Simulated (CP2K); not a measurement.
**CH5AlOSi (SMILES [CH2]1O[SiH2][AlH]1) at PM6**

What is the vertical singlet–triplet gap of CH5AlOSi at PM6? 

The calculation is run with CP2K 2026.2.

6 further runs of the same task are left out: 3 that didn't finish, 3 set aside as unsound or not needed.

## 1. The molecule

CH5AlOSi has 9 atoms, charge 0, and is taken as a singlet. SMILES: `[CH2]1O[SiH2][AlH]1`. The coordinates come from a PBE0-D4/def2-TZVP relaxation.

Bond lengths: C1–O2 1.447 Å, O2–Si3 1.676 Å, C1–Al4 2.001 Å, Si3–Al4 2.424 Å, C1–H5 1.096 Å, C1–H6 1.096 Å, Si3–H7 1.493 Å, Si3–H8 1.493 Å, Al4–H9 1.591 Å. Some angles: C1–O2–Si3 113.4°, O2–C1–Al4 97.8°, O2–Si3–Al4 77.1°, C1–Al4–Si3 71.7°, O2–C1–H5 109.2°, O2–C1–H6 109.2°, Al4–C1–H5 116.8°, Al4–C1–H6 116.7°, O2–Si3–H7 111.1°, O2–Si3–H8 111.0°.

## 2. The energy at PM6

File molecule.xyz:

```xyz
9

C     -0.309900     1.022500    -0.653500
O      0.621100    -0.021300    -1.022900
Si     0.767800    -1.223900     0.135800
Al    -0.858800     0.279300     1.121100
H     -1.090200     1.097600    -1.420100
H      0.213300     1.986000    -0.643000
H      2.177700    -1.338300     0.615000
H      0.422400    -2.560600    -0.433300
H     -1.855100     0.712400     2.283700
```

File mol.inp:

```
&GLOBAL
    PROJECT_NAME mol
    RUN_TYPE ENERGY
    PRINT_LEVEL MEDIUM
&END GLOBAL

&FORCE_EVAL
    METHOD Quickstep
    &DFT
        # Quickstep
        &QS
            METHOD PM6
            EPS_DEFAULT 1.0E-10
            &SE
                &COULOMB
                    CUTOFF [angstrom] 50
                    RC_RANGE [angstrom] 0
                &END COULOMB
                &EXCHANGE
                    CUTOFF [angstrom] 50
                    RC_RANGE [angstrom] 0
                &END EXCHANGE
            &END SE
        &END QS
        # cluster boundary conditions
        &POISSON
            PERIODIC NONE
            POISSON_SOLVER ANALYTIC
        &END POISSON
        # self-consistent field
        &SCF
            SCF_GUESS ATOMIC
            EPS_SCF 1.0E-07
            MAX_SCF 150
            &DIAGONALIZATION
                ALGORITHM STANDARD
            &END DIAGONALIZATION
            &MIXING
                METHOD DIRECT_P_MIXING
                ALPHA 0.4
            &END MIXING
        &END SCF
        &PRINT
            &MOMENTS
                PERIODIC F
                REFERENCE COM
                MAX_MOMENT 1
            &END MOMENTS
            &MO ON
                ENERGIES T
                OCCUPATION_NUMBERS T
                NDIGITS 6
                &EACH
                    QS_SCF 0
                &END EACH
                ADD_LAST NUMERIC
            &END MO
            &HIRSHFELD OFF
            &END HIRSHFELD
        &END PRINT
    &END DFT
    &SUBSYS
        &CELL
            ABC 12 12.5 11.7
            PERIODIC NONE
        &END CELL
        &TOPOLOGY
            COORD_FILE_NAME molecule.xyz
            COORD_FILE_FORMAT XYZ
            &CENTER_COORDINATES
            &END CENTER_COORDINATES
        &END TOPOLOGY
    &END SUBSYS
&END FORCE_EVAL
```

Run with:

```
$ OMP_NUM_THREADS=1 cp2k.psmp -i mol.inp > mol.out 2>&1
```

The program printed:

```text
CP2K| version string:                                       CP2K version 2026.2
[...]
 GLOBAL| Method name                                                        CP2K
[...]
 GLOBAL| Run type                                                         ENERGY
[...]
                             - Atoms:                                          9
[...]
                             - Spherical basis functions:                     31
[...]
 Number of electrons:                                                         22
[...]
     1 P_Mix/Diag. 0.40E+00    0.0     0.76601921       -16.8707235529 -1.69E+01
[...]
    17 DIIS/Diag.  0.11E-06    0.0     0.00000010       -22.3103123820 -1.92E-13
  *** SCF run converged in    17 steps ***
  Core-core repulsion energy [eV]:                           1107.07707913424429
  Core Hamiltonian energy [eV]:                              -981.44193427907942
  Two-electron integral energy [eV]:                        -1465.45923808531825
  Electronic energy [eV]:                                   -1714.17155332173843
  Total energy [eV]:                                         -607.09447418749414
  Atomic reference energy [eV]:                               604.49112332545860
  Heat of formation [kcal/mol]:                               -60.03470183372427
[...]
 SE_DIPOLE| Moment [Debye]          1.74024004      -0.61765986      -2.23242986
 SE_DIPOLE| Derivative [a.u.]       0.00000000       0.00000000       0.00000000
 ENERGY| Total FORCE_EVAL ( QS ) energy [hartree]            -22.310312382044515
[...]
```

Run time: 0.2 s. Hardware: 1 thread of Arm Neoverse V2, shared host.

## 3. The triplet

molecule.xyz is that of step 2.

File run.inp:

```
&GLOBAL
   PROJECT_NAME run
   RUN_TYPE ENERGY
   PRINT_LEVEL MEDIUM
&END GLOBAL
&FORCE_EVAL
   METHOD QS
   &DFT
      MULTIPLICITY 3
      UKS T
      &QS
         METHOD PM6
         EPS_DEFAULT 1.0E-10
         &SE
            &COULOMB
               CUTOFF [angstrom] 50
               RC_RANGE [angstrom] 0
            &END COULOMB
            &EXCHANGE
               CUTOFF [angstrom] 50
               RC_RANGE [angstrom] 0
            &END EXCHANGE
         &END SE
      &END QS
      &POISSON
         PERIODIC NONE
         POISSON_SOLVER ANALYTIC
      &END POISSON
      &SCF
         SCF_GUESS ATOMIC
         EPS_SCF 1.0E-07
         MAX_SCF 40
         &OT
            MINIMIZER CG
            PRECONDITIONER FULL_SINGLE_INVERSE
         &END OT
         &OUTER_SCF
            EPS_SCF 1.0E-07
            MAX_SCF 10
         &END OUTER_SCF
      &END SCF
      &PRINT
         &MOMENTS
            PERIODIC F
            REFERENCE COM
            MAX_MOMENT 1
         &END MOMENTS
         &MO_CUBES
            NLUMO 3
            NHOMO -1
            WRITE_CUBE F
         &END MO_CUBES
         &HIRSHFELD OFF
         &END HIRSHFELD
      &END PRINT
   &END DFT
   &SUBSYS
      &CELL
         ABC 12 12.5 11.7
         PERIODIC NONE
      &END CELL
      &TOPOLOGY
         COORD_FILE_NAME molecule.xyz
         COORD_FILE_FORMAT XYZ
         &CENTER_COORDINATES
         &END CENTER_COORDINATES
      &END TOPOLOGY
   &END SUBSYS
&END FORCE_EVAL
```

Run with:

```
$ OMP_NUM_THREADS=1 cp2k.psmp -i run.inp > run.out 2>&1
```

The program printed:

```text
CP2K| version string:                                       CP2K version 2026.2
[...]
 GLOBAL| Method name                                                        CP2K
[...]
 GLOBAL| Run type                                                         ENERGY
[...]
                             - Atoms:                                          9
[...]
                             - Spherical basis functions:                     31
[...]
 Number of electrons:                                                         12
[...]
     1 OT CG       0.80E-01    0.0     0.13036025       -18.1322252769 -1.81E+01
[...]
    19 OT CG       0.47E+00    0.0     0.00000010       -22.1534890662 -2.33E-12
  *** SCF run converged in    19 steps ***
  Core-core repulsion energy [eV]:                           1107.07707913424429
  Core Hamiltonian energy [eV]:                              -959.32251759267399
  Two-electron integral energy [eV]:                        -1501.16331257053457
  Electronic energy [eV]:                                   -1709.90417387794128
  Total energy [eV]:                                         -602.82709474369688
  Atomic reference energy [eV]:                               604.49112332545860
  Heat of formation [kcal/mol]:                                38.37341374368289
[...]
 SE_DIPOLE| Moment [Debye]          2.14440182      -2.63702491      -0.56973920
 SE_DIPOLE| Derivative [a.u.]       0.00000000       0.00000000       0.00000000
 *** WARNING in qs_scf_post_se.F:140 :: Printing of MO cube files not ***
 *** implemented for Semi-Empirical method.                           ***
 ENERGY| Total FORCE_EVAL ( QS ) energy [hartree]            -22.153489066247985
[...]
```

Run time: 1.6 s. Hardware: 1 thread of Arm Neoverse V2, shared host.

## 4. What came out

At PM6:

| quantity | value |
| --- | --- |
| singlet: total energy | -22.31031 Eh |
| singlet: dipole moment | 2.90 D |
| singlet: HOMO energy | -9.01 eV |
| singlet: heat of formation | -60.0 kcal/mol |
| triplet: total energy | -22.15349 Eh |
| triplet: dipole moment | 3.45 D |
| triplet: heat of formation | 38.4 kcal/mol |
| vertical energy of the triplet above the singlet | 4.267 eV |

In words: At this shape the triplet lies 4.27 eV (412 kJ/mol) above the singlet.
